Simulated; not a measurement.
# K3ScSi: a trial structure relaxed

Where does this trial cell of K3ScSi go when cell and atoms are let free?

Method: DFT PBE, scalar-relativistic, plane waves, PAW.

### Step 1. The system as given

It takes space group P6/mmm (No. 191, hexagonal). The conventional cell has a = 6.307 Å, b = 6.307 Å, c = 4.723 Å, α = 90.00°, β = 90.00°, γ = 120.00°. Around K (site symmetry mmm) lie 2 Si at 3.15 Å and 4 K at 3.15 Å. Sc (site symmetry 6/mmm) is surrounded by 2 Si at 2.36 Å. Si (site symmetry 6/mmm) is surrounded by 2 Sc at 2.36 Å and 6 K at 3.15 Å.

Structure file:

```
CELL_PARAMETERS angstrom
6.30726 0.00000 0.00000
-3.15363 5.46225 0.00000
0.00000 0.00000 4.72277
ATOMIC_POSITIONS crystal
K 0.50000 0.00000 0.00000
K 0.00000 0.50000 0.00000
K 0.50000 0.50000 0.00000
Sc 0.00000 0.00000 0.50000
Si 0.00000 0.00000 0.00000
```

The cell is invented: random cell by space group and Wyckoff sites (P6/mmm, No. 191). The dimensions are guesses.

### Step 2. A first look at the guess

Input file input.yaml:

```yaml
crystal:
  lattice:
    - [6.30726126, 0.0, 0.0]
    - [-3.15363063, 5.46224848, 0.0]
    - [0.0, 0.0, 4.72276951]
  atoms:
    - { symbol: K, position: [0.5, 0.0, 0.0] }
    - { symbol: K, position: [0.0, 0.5, 0.0] }
    - { symbol: K, position: [0.5, 0.5, 0.0] }
    - { symbol: Sc, position: [0.0, 0.0, 0.5] }
    - { symbol: Si, position: [0.0, 0.0, 0.0] }
basis:
  ecutwfc: 420
kpoints:
  mp_grid: { grid: [3, 3, 4] }
hamiltonian:
  xc: pbe
scf:
  occupations: { method: gaussian, width: 0.1 }
  lower_state_search: "off"
output:
  forces: true
  stress: true
  eigenvalues: true
```

Run with:

```sh
> dft run input.yaml --threads 1 --pin off --max-ram 2048MiB --backend cpu --events-out ev --progress --plain --runs-dir out
```

The program printed (excerpt; [...] marks lines left out):

```text
[...]
SCF converged after 8 iterations
Free energy (F): -7381.680154 eV
[...]
E sigma→0 (E₀):  -7381.662786 eV
Entropy (-TS):   -0.034736 eV (-6.947 meV/atom)
Fermi energy:    5.813729 eV
[...]
--- Forces (eV/Å), atoms counted from 1 ---
  atom   1  K      0.00000000     0.00000000     0.00000000
  atom   2  K      0.00000000     0.00000000     0.00000000
  atom   3  K     -0.00000000    -0.00000000     0.00000000
  atom   4  Sc     0.00000000     0.00000000     0.00000000
  atom   5  Si     0.00000000    -0.00000000     0.00000000
[...]
--- Stress (GPa, compression-positive) ---
        8.212202       0.000000       0.000000
       -0.000000       8.212202       0.000000
        0.000000       0.000000      12.067941
  P = ⅓ Tr σ = 9.4974 GPa (94.974 kbar)
--- Band table (eV; the first three rows and the last of 9) ---
  k-point 0: bands = ["-44.0678", "-26.3339", "-26.1091", "-26.1091", "-22.8679", "-22.8679", "-22.5243", "-10.8185", "-10.0696", "-10.0696", "-9.7461", "-9.5127", "-9.5127", "-9.2942", "-9.2942", "-9.2059", "-1.8077", "3.8904", "5.1171", "5.1171", "6.0113", "6.0740", "6.0740", "6.2403", [...]
[...]
```

Run time: 2.2 s. Hardware: 1 thread of Arm Neoverse V2, shared host; peak memory 0.38 GiB.

Read-out: pressure 9.5 GPa, largest force 0.00 eV/Å, gap on this mesh none (metal). A cheap, loose relaxation comes first.

[end of part 1 of 3]
